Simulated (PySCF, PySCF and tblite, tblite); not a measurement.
**C6H6GeS: telling isomers apart by computed NMR**

Aim: see whether computed shieldings tell isomers of C6H6GeS apart.

Computed with tblite 0.8.0 (tight binding) and PySCF 2.14.0 (DFT, with response routines of our own); each step states its level. Atoms count from 0 throughout.

## 1. The molecule as given

14 atoms, charge 0, multiplicity 1; geometry from: UFF geometry. This is the first candidate.

Bonds of the start (Å): C0–C1 1.21, C0–H8 1.05, C1–C2 1.44, C2–C3 1.41, C2–C6 1.38, C3–C4 1.40, C3–H9 1.07, C4–H10 1.08, C4–S5 1.67, C6–Ge7 1.93, Ge7–H11 1.54, Ge7–H12 1.56, Ge7–H13 1.55, S5–C6 1.69.

## 2. GFN2-xTB relaxation, isomer A, conformer 1

The job: settings as JSON, then the geometry in Å.

```
{"job": {"xc": "GFN2-xTB", "basis": "xTB", "kind": "relax"}, "charge": 0, "multiplicity": 1}
C      1.724600     0.874100    -2.077900
C      0.806500     0.449200    -1.417500
C     -0.258700    -0.074600    -0.604200
C     -1.438600    -0.596100    -1.173600
C     -2.343700    -1.064900    -0.208600
S     -1.688600    -0.808600     1.308500
C     -0.255800    -0.094900     0.778600
Ge     1.184700     0.455100     1.941700
H      2.515300     1.253300    -2.663100
H     -1.625100    -0.662400    -2.226000
H     -3.305100    -1.517400    -0.427800
H      1.889900     1.678000     1.325900
H      0.600800     0.824700     3.338600
H      2.193200    -0.716000     2.083300
```

On the command line:

```console
OMP_NUM_THREADS=1 python ens_run.py task.json out
```

This one command runs the whole study; its stages follow in the order run.

What it wrote:

```text
step      E/eV     max force
  0    -570.50633    2.688
  1    -570.66442    1.072
  2    -570.69653    1.342
  3    -570.70702    1.514
  4    -570.73326    0.385
  5    -570.74464    0.300
  6    -570.75042    0.224
  7    -570.75215    0.090
  8    -570.75294    0.067
  9    -570.75334    0.070
 10    -570.75369    0.053
 11    -570.75397    0.046
 12    -570.75423    0.044
 13    -570.75443    0.040
 14    -570.75458    0.036
 15    -570.75458    0.036
 16    -570.75465    0.045
 17    -570.75475    0.092
 18    -570.75488    0.037
 19    -570.75499    0.061
 20    -570.75515    0.069
 21    -570.75526    0.037
 22    -570.75537    0.041
 23    -570.75552    0.070
 24    -570.75572    0.080
 25    -570.75593    0.066
 26    -570.75612    0.054
 27    -570.75625    0.037
 28    -570.75634    0.042
 29    -570.75639    0.024
 30    -570.75642    0.017
 31    -570.75644    0.014
 32    -570.75646    0.015
 33    -570.75647    0.010
 34    -570.75647    0.009
 35    -570.75648    0.011
 36    -570.75649    0.014
 37    -570.75650    0.011
 38    -570.75651    0.006
 39    -570.75652    0.007
 40    -570.75652    0.009
 41    -570.75653    0.009
 42    -570.75654    0.008
 43    -570.75655    0.011
 44    -570.75656    0.016
 45    -570.75658    0.014
 46    -570.75659    0.007
 47    -570.75660    0.008
 48    -570.75661    0.011
 49    -570.75662    0.017
 50    -570.75664    0.017
 51    -570.75665    0.010
 52    -570.75666    0.008
 53    -570.75667    0.010
 54    -570.75668    0.009
 55    -570.75668    0.005
 56    -570.75668    0.004
```

Relaxing gained 0.250 eV and moved the atoms by 0.06 Å on average (rms).

## 3. Shieldings, isomer A, conformer 1: PBE0/pcSseg-1

The job: settings as JSON, then the geometry in Å.

```
{"job": {"xc": "PBE0", "basis": "pcSseg-1", "kind": "nmr", "pop": true}, "charge": 0, "multiplicity": 1}
C      1.715233     0.864414    -2.072880
C      0.815589     0.429394    -1.406233
C     -0.248415    -0.083595    -0.637545
C     -1.450245    -0.603970    -1.189036
C     -2.308790    -1.034126    -0.234149
S     -1.681167    -0.816238     1.351469
C     -0.221576    -0.127793     0.735836
Ge     1.178715     0.449370     1.934308
H      2.499649     1.241370    -2.658467
H     -1.645288    -0.645626    -2.246010
H     -3.281307    -1.467715    -0.359862
H      1.851055     1.658488     1.382276
H      0.575736     0.761081     3.261966
H      2.200132    -0.625526     2.116161
```

What it wrote:

```text
coarse grid: 59648 points
cycle   1  E = -2706.3352260373  dE =  7.760e-01  |g| = 9.019e-01  |ddm| = 4.161e+00
cycle   2  E = -2706.3118584874  dE =  2.337e-02  |g| = 8.993e-01  |ddm| = 1.263e+00
cycle   3  E = -2706.3994092552  dE = -8.755e-02  |g| = 1.561e-01  |ddm| = 8.418e-01
cycle   4  E = -2706.4039738479  dE = -4.565e-03  |g| = 8.904e-02  |ddm| = 3.005e-01
cycle   5  E = -2706.4058196753  dE = -1.846e-03  |g| = 2.184e-02  |ddm| = 9.528e-02
cycle   6  E = -2706.4059329225  dE = -1.132e-04  |g| = 6.384e-03  |ddm| = 2.171e-02
cycle   7  E = -2706.4059410820  dE = -8.159e-06  |g| = 2.239e-03  |ddm| = 6.946e-03
final grid: 124264 points
cycle   8  E = -2706.4059496182  dE =  3.598e-06  |g| = 4.294e-03  |ddm| = 6.911e-03
cycle   9  E = -2706.4059322178  dE =  1.740e-05  |g| = 9.083e-03  |ddm| = 1.355e-02
cycle  10  E = -2706.4059544193  dE = -2.220e-05  |g| = 7.731e-04  |ddm| = 9.315e-03
cycle  11  E = -2706.4059545623  dE = -1.430e-07  |g| = 1.447e-04  |ddm| = 6.932e-04
cycle  12  E = -2706.4059545674  dE = -5.133e-09  |g| = 2.551e-05  |ddm| = 1.631e-04
cycle  13  E = -2706.4059545676  dE = -1.810e-10  |g| = 3.651e-06  |ddm| = 3.117e-05
converged SCF energy = -2706.4059545676

GIAO shielding tensors (ppm)
atom      isotropic    diamagn.    paramagn.     s11        s22        s33       span
  0 C       97.981     261.315    -163.334     30.603     54.939    208.401    177.799
  1 C      102.950     245.741    -142.791      3.306      7.782    297.763    294.458
  2 C       52.998     254.823    -201.825    -28.244     50.465    136.774    165.018
  3 C       49.749     246.033    -196.284    -29.489     36.738    141.999    171.487
  4 C       47.249     262.196    -214.947    -39.780     37.601    143.926    183.705
  5 S      237.789    1057.142    -819.353     92.577    258.649    362.140    269.563
  6 C       41.574     262.497    -220.923    -39.272     15.452    148.542    187.815
  7 Ge    1583.877    2753.354   -1169.477   1535.148   1542.625   1673.857    138.709
  8 H       28.832      34.689      -5.857     24.046     25.303     37.147     13.100
  9 H       24.245      30.579      -6.334     20.833     25.601     26.299      5.467
 10 H       24.315      30.218      -5.902     21.451     23.959     27.536      6.085
 11 H       27.252      27.985      -0.732     19.675     23.633     38.449     18.774
 12 H       27.658      27.990      -0.332     19.885     23.677     39.412     19.527
 13 H       27.489      27.859      -0.370     20.993     22.015     39.458     18.465
```

It took 34 s on 1 thread of Arm Neoverse V1, shared host; peak memory 0.84 GiB.

Key values: HOMO -6.81 eV, LUMO -1.15 eV; dipole 0.52 D.

## 4. The ensemble, isomer A: properties at PBE0/pcSseg-1

The job: settings as JSON, then the geometry in Å.

```
{"job": {"study": "conf", "smiles": "C#Cc1ccs[c]1[GeH3]", "search": {"seed": 3048, "n_embed": 45, "ff_keep": 10, "window": 2.5, "nmax": 3, "temps": [250, 298.15, 350], "t_ref": 298.15, "order": 0.001}, "level": {"nmr": {"xc": "PBE0", "basis": "pcSseg-1"}}, "kind": "conf"}, "charge": 0, "multiplicity": 1}
C      1.715233     0.864414    -2.072880
C      0.815589     0.429394    -1.406233
C     -0.248415    -0.083595    -0.637545
C     -1.450245    -0.603970    -1.189036
C     -2.308790    -1.034126    -0.234149
S     -1.681167    -0.816238     1.351469
C     -0.221576    -0.127793     0.735836
Ge     1.178715     0.449370     1.934308
H      2.499649     1.241370    -2.658467
H     -1.645288    -0.645626    -2.246010
H     -3.281307    -1.467715    -0.359862
H      1.851055     1.658488     1.382276
H      0.575736     0.761081     3.261966
H      2.200132    -0.625526     2.116161
```

What it wrote:

```text
conformer  sym    E(xTB)   E(DFT)   G(298.15 K)  weight  dipole/D
    1     C1      0.000    0.000    0.000   1.0000    0.520

mean shielding (ppm) by class
class atoms           250 K   298.15 K      350 K
  0 C  0             97.981     97.981     97.981
  1 C  1             102.95     102.95     102.95
  2 C  2             52.998     52.998     52.998
  3 C  3             49.749     49.749     49.749
  4 C  4             47.249     47.249     47.249
  5 S  5            237.789    237.789    237.789
  6 C  6             41.574     41.574     41.574
  7 Ge 7           1583.877   1583.877   1583.877
  8 H  8             28.832     28.832     28.832
  9 H  9             24.245     24.245     24.245
 10 H  10            24.315     24.315     24.315
 11 H  11,12,13      27.466     27.466     27.466
```

The search (ETKDG and KDG, UFF, GFN2-xTB) embedded 45 structures, kept 1 distinct ones after the force field and 1 after xTB; 1 was carried on (window 2.5 kcal/mol at the search's own energies). Energies: PBE0/pcSseg-1 with D3(BJ).

The conformers at 298 K:

| no. | group | mirror pair | ΔE xTB | ΔE DFT | ΔG | weight (%) | μ (D) | A, B, C (GHz) |
| --- | --- | --- | --- | --- | --- | --- | --- | --- |
| 1 | C1 | no | 0.00 | 0.00 | 0.00 | 100.0 | 0.52 | 1.50, 1.07, 0.63 |

Energies in kcal/mol. ΔG holds xTB vibrations and rotation, symmetry numbers and mirror pairs.

Shifts against references run at the same level (33S CS2 504, 13C TMS 186.9, 73Ge GeMe4 1331, 1H TMS 31.72 ppm of shielding), by class of atoms, at 298 K:

| atoms | environment | average |
| --- | --- | --- |
| C6 | substituted aromatic carbon next to the ring sulfur | 145.4 |
| C4 | aromatic CH next to the ring sulfur | 139.7 |
| C3 | aromatic CH | 137.2 |
| C2 | substituted aromatic carbon | 133.9 |
| C0 | terminal alkyne carbon | 88.9 |
| C1 | alkyne carbon | 84.0 |
| H9 | hydrogen on an aromatic CH | 7.47 |
| H10 | hydrogen on an aromatic CH next to the ring sulfur | 7.40 |
| H11, H12, H13 | hydrogen on a germanium bonded to C | 4.25 |
| H8 | hydrogen on a terminal alkyne carbon | 2.88 |
| S5 | aromatic ring sulfur | 266 |
| Ge7 | germanium bonded to C, 3 H | -253 |

Effective distances for nuclear Overhauser effects, ⟨r⁻⁶⟩^(−1/6) over all pairs of two classes (Å): H9···H10 2.63.

## 5. GFN2-xTB relaxation, isomer B, conformer 1

The job: settings as JSON, then the geometry in Å.

```
{"job": {"xc": "GFN2-xTB", "basis": "xTB", "kind": "relax"}, "charge": 0, "multiplicity": 1}
C      2.607600    -1.205100     0.347400
C      1.727200    -0.372400     0.195500
C      0.705100     0.604100     0.037800
C      0.967800     1.974300    -0.058300
S     -0.492300     2.771300    -0.251600
C     -1.484500     1.412800    -0.245500
C     -0.671100     0.301600    -0.068300
Ge    -1.379100    -1.484300    -0.030800
H      3.364700    -1.930300     0.475000
H      1.942400     2.425700     0.007900
H     -2.558300     1.406700    -0.357100
H     -0.639900    -2.329800     1.034200
H     -2.899800    -1.436100     0.323500
H     -1.190600    -2.138900    -1.432000
```

What it wrote:

```text
step      E/eV     max force
  0    -570.40856    2.751
  1    -570.53611    4.295
  2    -570.59257    2.644
  3    -570.67781    0.707
  4    -570.70130    0.446
  5    -570.71925    0.546
  6    -570.72468    0.218
  7    -570.72717    0.128
  8    -570.72879    0.149
  9    -570.72997    0.110
 10    -570.73147    0.167
 11    -570.73319    0.155
 12    -570.73460    0.127
 13    -570.73519    0.065
 14    -570.73535    0.027
 15    -570.73535    0.027
 16    -570.73540    0.026
 17    -570.73560    0.033
 18    -570.73566    0.057
 19    -570.73576    0.047
 20    -570.73583    0.018
 21    -570.73587    0.014
 22    -570.73592    0.022
 23    -570.73602    0.034
 24    -570.73613    0.034
 25    -570.73627    0.045
 26    -570.73645    0.050
 27    -570.73670    0.053
 28    -570.73700    0.058
 29    -570.73726    0.046
 30    -570.73742    0.025
 31    -570.73750    0.023
 32    -570.73759    0.032
 33    -570.73771    0.039
 34    -570.73785    0.041
 35    -570.73800    0.032
 36    -570.73814    0.031
 37    -570.73828    0.032
 38    -570.73844    0.035
 39    -570.73863    0.039
 40    -570.73889    0.048
 41    -570.73918    0.050
 42    -570.73946    0.043
 43    -570.73971    0.038
 44    -570.73999    0.047
 45    -570.74035    0.066
 46    -570.74074    0.063
 47    -570.74107    0.051
 48    -570.74131    0.048
 49    -570.74154    0.048
 50    -570.74179    0.050
 51    -570.74202    0.044
 52    -570.74218    0.043
 53    -570.74234    0.040
 54    -570.74249    0.037
 55    -570.74262    0.022
 56    -570.74267    0.020
 57    -570.74272    0.021
 58    -570.74279    0.026
 59    -570.74287    0.028
 60    -570.74295    0.018
 61    -570.74299    0.022
 62    -570.74304    0.024
 63    -570.74313    0.036
 64    -570.74331    0.055
 65    -570.74362    0.067
 66    -570.74400    0.060
 67    -570.74432    0.043
 68    -570.74446    0.056
 69    -570.74466    0.051
 70    -570.74479    0.032
 71    -570.74494    0.022
 72    -570.74500    0.022
 73    -570.74506    0.018
 74    -570.74511    0.014
 75    -570.74516    0.013
 76    -570.74518    0.012
 77    -570.74520    0.011
 78    -570.74521    0.012
 79    -570.74523    0.010
 80    -570.74525    0.015
 81    -570.74526    0.025
 82    -570.74527    0.017
 83    -570.74527    0.004
 84    -570.74527    0.005
 85    -570.74528    0.013
 86    -570.74528    0.015
 87    -570.74529    0.011
 88    -570.74530    0.006
 89    -570.74530    0.006
 90    -570.74531    0.008
 91    -570.74531    0.005
 92    -570.74531    0.003
```

Gain 0.337 eV; displacement 0.23 Å root mean square.

## 6. Shieldings, isomer B, conformer 1: PBE0/pcSseg-1

The job: settings as JSON, then the geometry in Å.

```
{"job": {"xc": "PBE0", "basis": "pcSseg-1", "kind": "nmr", "pop": false}, "charge": 0, "multiplicity": 1}
C      2.531192    -1.239917     0.216652
C      1.711076    -0.367332     0.120259
C      0.713770     0.621545     0.006784
C      0.947639     1.963894    -0.052842
S     -0.505673     2.866830    -0.189134
C     -1.438190     1.418629    -0.164603
C     -0.679395     0.298565    -0.058426
Ge    -1.347634    -1.520289     0.001670
H      3.263491    -1.986281     0.301452
H      1.892411     2.470635    -0.024573
H     -2.507318     1.483530    -0.231642
H     -0.945817    -2.186086     1.274955
H     -2.837277    -1.503406    -0.091418
H     -0.798952    -2.320791    -1.131301
```

What it wrote:

```text
coarse grid: 59648 points
cycle   1  E = -2706.3331397122  dE =  7.769e-01  |g| = 9.032e-01  |ddm| = 4.162e+00
cycle   2  E = -2706.3058894463  dE =  2.725e-02  |g| = 9.084e-01  |ddm| = 1.300e+00
cycle   3  E = -2706.3964379562  dE = -9.055e-02  |g| = 1.759e-01  |ddm| = 8.775e-01
cycle   4  E = -2706.4025894345  dE = -6.151e-03  |g| = 9.154e-02  |ddm| = 3.050e-01
cycle   5  E = -2706.4044639923  dE = -1.875e-03  |g| = 2.287e-02  |ddm| = 9.965e-02
cycle   6  E = -2706.4045862423  dE = -1.222e-04  |g| = 6.504e-03  |ddm| = 2.139e-02
cycle   7  E = -2706.4045952150  dE = -8.973e-06  |g| = 2.056e-03  |ddm| = 7.904e-03
final grid: 124264 points
cycle   8  E = -2706.4046643211  dE =  2.228e-06  |g| = 3.550e-03  |ddm| = 6.682e-03
cycle   9  E = -2706.4046542908  dE =  1.003e-05  |g| = 7.017e-03  |ddm| = 1.085e-02
cycle  10  E = -2706.4046675868  dE = -1.330e-05  |g| = 7.708e-04  |ddm| = 7.316e-03
cycle  11  E = -2706.4046677279  dE = -1.411e-07  |g| = 1.491e-04  |ddm| = 6.831e-04
cycle  12  E = -2706.4046677333  dE = -5.420e-09  |g| = 2.477e-05  |ddm| = 1.643e-04
cycle  13  E = -2706.4046677335  dE = -1.755e-10  |g| = 4.262e-06  |ddm| = 3.545e-05
converged SCF energy = -2706.4046677335

GIAO shielding tensors (ppm)
atom      isotropic    diamagn.    paramagn.     s11        s22        s33       span
  0 C       97.880     260.910    -163.031     30.230     54.552    208.858    178.628
  1 C      103.284     246.113    -142.828      3.220      8.694    297.938    294.718
  2 C       56.940     256.190    -199.250    -18.173     52.005    136.989    155.162
  3 C       45.859     251.761    -205.902    -43.624     41.393    139.808    183.432
  4 S      254.319    1055.542    -801.223    118.999    253.567    390.391    271.392
  5 C       46.620     257.863    -211.243    -44.037     50.031    133.867    177.904
  6 C       47.968     258.249    -210.281    -24.658     16.623    151.938    176.596
  7 Ge    1582.631    2753.975   -1171.344   1517.072   1559.044   1671.777    154.705
  8 H       28.822      34.536      -5.715     23.977     25.370     37.118     13.141
  9 H       24.139      30.873      -6.733     20.929     25.558     25.931      5.002
 10 H       24.444      31.252      -6.809     20.207     25.897     27.227      7.019
 11 H       27.465      28.294      -0.829     20.446     23.135     38.815     18.369
 12 H       27.747      28.641      -0.893     20.243     23.405     39.594     19.351
 13 H       27.467      28.299      -0.832     20.439     23.146     38.816     18.377
```

Run time: 30 s. Hardware: 1 thread of Arm Neoverse V1, shared host; peak memory 0.88 GiB.

In short: HOMO -6.87 eV, LUMO -1.02 eV; dipole 0.29 D.

## 7. The ensemble, isomer B: properties at PBE0/pcSseg-1

The job: settings as JSON, then the geometry in Å.

```
{"job": {"study": "conf", "smiles": "C#Cc1csc[c]1[GeH3]", "search": {"seed": 3048, "n_embed": 45, "ff_keep": 10, "window": 2.5, "nmax": 3, "temps": [250, 298.15, 350], "t_ref": 298.15, "order": 0.001}, "level": {"nmr": {"xc": "PBE0", "basis": "pcSseg-1"}}, "kind": "conf"}, "charge": 0, "multiplicity": 1}
C      2.531192    -1.239917     0.216652
C      1.711076    -0.367332     0.120259
C      0.713770     0.621545     0.006784
C      0.947639     1.963894    -0.052842
S     -0.505673     2.866830    -0.189134
C     -1.438190     1.418629    -0.164603
C     -0.679395     0.298565    -0.058426
Ge    -1.347634    -1.520289     0.001670
H      3.263491    -1.986281     0.301452
H      1.892411     2.470635    -0.024573
H     -2.507318     1.483530    -0.231642
H     -0.945817    -2.186086     1.274955
H     -2.837277    -1.503406    -0.091418
H     -0.798952    -2.320791    -1.131301
```

What it wrote:

```text
conformer  sym    E(xTB)   E(DFT)   G(298.15 K)  weight  dipole/D
    1     Cs      0.000    0.000    0.000   1.0000    0.287

mean shielding (ppm) by class
class atoms           250 K   298.15 K      350 K
  0 C  0              97.88      97.88      97.88
  1 C  1            103.284    103.284    103.284
  2 C  2              56.94      56.94      56.94
  3 C  3             45.859     45.859     45.859
  4 S  4            254.319    254.319    254.319
  5 C  5              46.62      46.62      46.62
  6 C  6             47.968     47.968     47.968
  7 Ge 7           1582.631   1582.631   1582.631
  8 H  8             28.822     28.822     28.822
  9 H  9             24.139     24.139     24.139
 10 H  10            24.444     24.444     24.444
 11 H  11,12,13       27.56      27.56      27.56
```

The search (ETKDG and KDG, UFF, GFN2-xTB) embedded 45 structures, kept 1 distinct ones after the force field and 1 after xTB; 1 was carried on (window 2.5 kcal/mol at the search's own energies). Energies: PBE0/pcSseg-1 with D3(BJ).

Conformer by conformer (298 K):

```
no.  group  mirror pair  ΔE xTB  ΔE DFT    ΔG  weight (%)  μ (D)     A, B, C (GHz)
  1     Cs           no    0.00    0.00  0.00       100.0   0.29  1.73, 0.88, 0.59
```

Energies in kcal/mol. ΔG holds xTB vibrations and rotation, symmetry numbers and mirror pairs.

Shifts against references run at the same level (33S CS2 504, 13C TMS 186.9, 73Ge GeMe4 1331, 1H TMS 31.72 ppm of shielding), by class of atoms, at 298 K:

| atoms | environment | average |
| --- | --- | --- |
| C3 | aromatic CH next to the ring sulfur | 141.1 |
| C5 | aromatic CH next to the ring sulfur | 140.3 |
| C6 | substituted aromatic carbon | 139.0 |
| C2 | substituted aromatic carbon | 130.0 |
| C0 | terminal alkyne carbon | 89.0 |
| C1 | alkyne carbon | 83.6 |
| H9 | hydrogen on an aromatic CH next to the ring sulfur | 7.58 |
| H10 | hydrogen on an aromatic CH next to the ring sulfur | 7.27 |
| H11, H12, H13 | hydrogen on a germanium bonded to C | 4.16 |
| H8 | hydrogen on a terminal alkyne carbon | 2.89 |
| S4 | aromatic ring sulfur | 249 |
| Ge7 | germanium bonded to C, 3 H | -252 |

Effective distances for nuclear Overhauser effects, ⟨r⁻⁶⟩^(−1/6) over all pairs of two classes (Å): H10···H11 3.48.

(Continued in part 2 of 4.)
